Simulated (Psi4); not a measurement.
# C2H5AlO (SMILES [CH3][Al]1[CH2][O]1) at OMP2/6-31G(d) (density fitting for correlation, spherical functions)

What is the vertical ionisation energy of C2H5AlO at OMP2/6-31G* (density fitting for correlation, spherical functions)? 

The results are computed with Psi4 1.11.

1 further run of the same task is left out (set aside as unsound or not needed).

**1. Starting point**

C2H5AlO: 9 atoms, total charge 0, spin state singlet. SMILES: `[CH3][Al]1[CH2][O]1`. The coordinates come from a PBE0-D4/def2-TZVP relaxation.

Bond lengths: C1–Al2 1.934 Å, Al2–C3 1.883 Å, Al2–O4 1.707 Å, C3–O4 1.488 Å, C1–H5 1.093 Å, C1–H6 1.091 Å, C1–H7 1.094 Å, C3–H8 1.091 Å, C3–H9 1.091 Å. Some angles: C1–Al2–C3 171.7°, C1–Al2–O4 139.6°, C3–Al2–O4 48.7°, Al2–C3–O4 59.5°, Al2–O4–C3 71.8°, Al2–C1–H5 110.3°, Al2–C1–H6 112.2°, Al2–C1–H7 110.1°, Al2–C3–H8 123.8°, Al2–C3–H9 123.8°.

**2. The energy at OMP2/6-31G(d) (density fitting for correlation, spherical functions)**

The input, c2h5alo.inp:

```
memory 2200 mb

molecule system {
  0 1
  C     -1.26781726     2.49481643    -2.04373880
  Al     0.09694295    -0.14494199     0.08352589
  C      1.28255712    -2.41922738     2.54980746
  O      1.49156083    -3.04151420    -0.18500419
  H      0.07502213     2.97631865    -3.53775628
  H     -1.70113146     4.20653035    -0.97793327
  H     -3.00693221     1.84588448    -2.95194118
  H      0.07275446    -3.74260259     3.56723601
  H      3.12409523    -2.26275806     3.46349004
  units bohr
  symmetry c1
}

set reference rhf
set puream true
set e_convergence 1e-09
set d_convergence 1e-08
set scf_type pk
set num_frozen_docc 8

result = energy("omp2/6-31G*")
```

Started as:

```console
$ psi4 -n 1 c2h5alo.inp c2h5alo.out
```

c2h5alo.out, shortened:

```text
[...]
  Running in c1 symmetry.
[...]
  Nuclear repulsion =  145.500629799739670
[...]
  Multiplicity = 1
[...]
  Nalpha       = 19
  Nbeta        = 19
[...]
    Number of basis functions: 70
[...]
   @RHF iter   1:  -395.20633159815895   -9.64833e-01   7.98703e-03 DIIS/ADIIS
[...]
   @RHF iter  12:  -395.37333211542517   -5.74119e-12   6.94586e-09 DIIS
[...]
    Orbital Energies [Eh]
    ---------------------
    Doubly Occupied:
       1A    -58.454739     2A    -20.506626     3A    -11.235098
       4A    -11.221986     5A     -4.885148     6A     -3.200095
       7A     -3.198463     8A     -3.196963     9A     -1.270832
      10A     -0.947992    11A     -0.840577    12A     -0.584728
      13A     -0.582695    14A     -0.570936    15A     -0.568885
      16A     -0.517288    17A     -0.457867    18A     -0.409132
      19A     -0.330716
[...]
  @RHF Final Energy:  -395.37333211542517
   => Energetics <=
    Nuclear Repulsion Energy =            145.5006297997396700
    One-Electron Energy =                -835.7863897723919990
    Two-Electron Energy =                 294.9124278572272146
    Total Energy =                       -395.3733321154251712
[...]
 Multipole Moments:
 ------------------------------------------------------------------------------------
     Multipole            Electronic (a.u.)      Nuclear  (a.u.)        Total (a.u.)
 ------------------------------------------------------------------------------------
 L = 1.  Multiply by 2.5417464519 to convert [e a0] to [Debye]
 Dipole X            :          0.8139024           -1.4534531           -0.6395507
 Dipole Y            :         -1.5896039            2.9078582            1.3182543
 Dipole Z            :          0.4035115           -0.3945048            0.0090068
 Magnitude           :                                                    1.4652306
[...]
	Warning: cc_lambda option is changed to TRUE
	For this residual convergence, default PCG convergence is:     1.00e-07
[...]
	DF-MP2 Total Energy (a.u.)         :  -395.86723941685273
[...]
	DF-MP2 Total Energy (a.u.)         :  -395.87565966308142
[...]
	DF-OMP2 Total Energy (a.u.)        :  -395.87565966310518
[...]
```

Wall time 7.8 s (1 thread of Intel Xeon 6975P-C (Granite Rapids), shared host); peak memory 0.27 GiB.

**3. The doublet cation**

The input, c2h5alo.in:

```
memory 2.2 GB

molecule {
  1 2
  C     -1.26781726     2.49481643    -2.04373880
  Al     0.09694295    -0.14494199     0.08352589
  C      1.28255712    -2.41922738     2.54980746
  O      1.49156083    -3.04151420    -0.18500419
  H      0.07502213     2.97631865    -3.53775628
  H     -1.70113146     4.20653035    -0.97793327
  H     -3.00693221     1.84588448    -2.95194118
  H      0.07275446    -3.74260259     3.56723601
  H      3.12409523    -2.26275806     3.46349004
  units au
  symmetry c1
}

set {
  reference uhf
  puream true
  e_convergence 1e-09
  d_convergence 1e-08
  scf_type pk
  num_frozen_docc 8
  maxiter 100
}

energy("omp2/6-31G*")
```

Started as:

```console
$ psi4 c2h5alo.in c2h5alo.out -n 1
```

c2h5alo.out, shortened:

```text
[...]
  Running in c1 symmetry.
[...]
  Nuclear repulsion =  145.500629799739670
[...]
  Multiplicity = 2
[...]
  Nalpha       = 19
  Nbeta        = 18
[...]
    Number of basis functions: 70
[...]
   @UHF iter   1:  -394.96344620396246   -7.21947e-01   6.79180e-03 DIIS/ADIIS
[...]
   @UHF iter  20:  -395.09876244909287   -2.89901e-12   9.52630e-09 DIIS
[...]
   @S^2 Observed:                7.735712463E-01
[...]
  @UHF Final Energy:  -395.09876244909287
   => Energetics <=
    Nuclear Repulsion Energy =            145.5006297997396700
    One-Electron Energy =                -826.0234537138144333
    Two-Electron Energy =                 285.4240614649818326
    Total Energy =                       -395.0987624490928738
  UHF NO Occupations:
  HONO-2 :   17  A 1.9993394
  HONO-1 :   18  A 1.9898281
[...]
 Multipole Moments:
 ------------------------------------------------------------------------------------
     Multipole            Electronic (a.u.)      Nuclear  (a.u.)        Total (a.u.)
 ------------------------------------------------------------------------------------
 L = 1.  Multiply by 2.5417464519 to convert [e a0] to [Debye]
 Dipole X            :          1.1729132           -1.4534531           -0.2805399
 Dipole Y            :         -2.2541113            2.9078582            0.6537469
 Dipole Z            :          1.4838192           -0.3945048            1.0893144
 Magnitude           :                                                    1.3010356
[...]
	Warning: cc_lambda option is changed to TRUE
	For this residual convergence, default PCG convergence is:     1.00e-07
[...]
	DF-SCS-MP2 Total Energy (a.u.)     :  -395.55687911696083
	DF-SOS-MP2 Total Energy (a.u.)     :  -395.55304278857653
[...]
	DF-SCS-OMP2 Total Energy (a.u.)    :  -395.56813636394372
	DF-SOS-OMP2 Total Energy (a.u.)    :  -395.52634609751249
	DF-SCS(N)-OMP2 Total Energy (a.u.) :  -395.30541168684636
[...]
	DF-OMP2 Total Energy (a.u.)        :  -395.57811906051768
[...]
```

Wall time 20 s (1 thread of Intel Xeon 6975P-C (Granite Rapids), shared host); peak memory 0.27 GiB.

**4. What came out**

At OMP2/6-31G* (density fitting for correlation, spherical functions), 8 core orbitals frozen:

| quantity | value |
| --- | --- |
| singlet C2H5AlO: total energy | -395.87566 Eh |
| singlet C2H5AlO: HOMO energy (Hartree–Fock orbitals) | -9.00 eV |
| singlet C2H5AlO: LUMO energy (Hartree–Fock orbitals) | 2.26 eV |
| singlet C2H5AlO: HOMO–LUMO gap (Hartree–Fock orbitals) | 11.26 eV |
| singlet C2H5AlO: correlation energy (8 core orbitals frozen) | -502.3 mEh |
| doublet cation: total energy | -395.57812 Eh |
| doublet cation: HOMO energy (Hartree–Fock orbitals) (highest over α and β) | -17.59 eV |
| doublet cation: LUMO energy (Hartree–Fock orbitals) (lowest over α and β) | -6.22 eV |
| doublet cation: correlation energy (8 core orbitals frozen) | -479.4 mEh |
| doublet cation: ⟨S²⟩ of the reference determinant | 0.774 |
| vertical ionisation energy (to the doublet cation) | 8.096 eV |

In words: The vertical ionisation energy comes to 8.10 eV (187 kcal/mol).
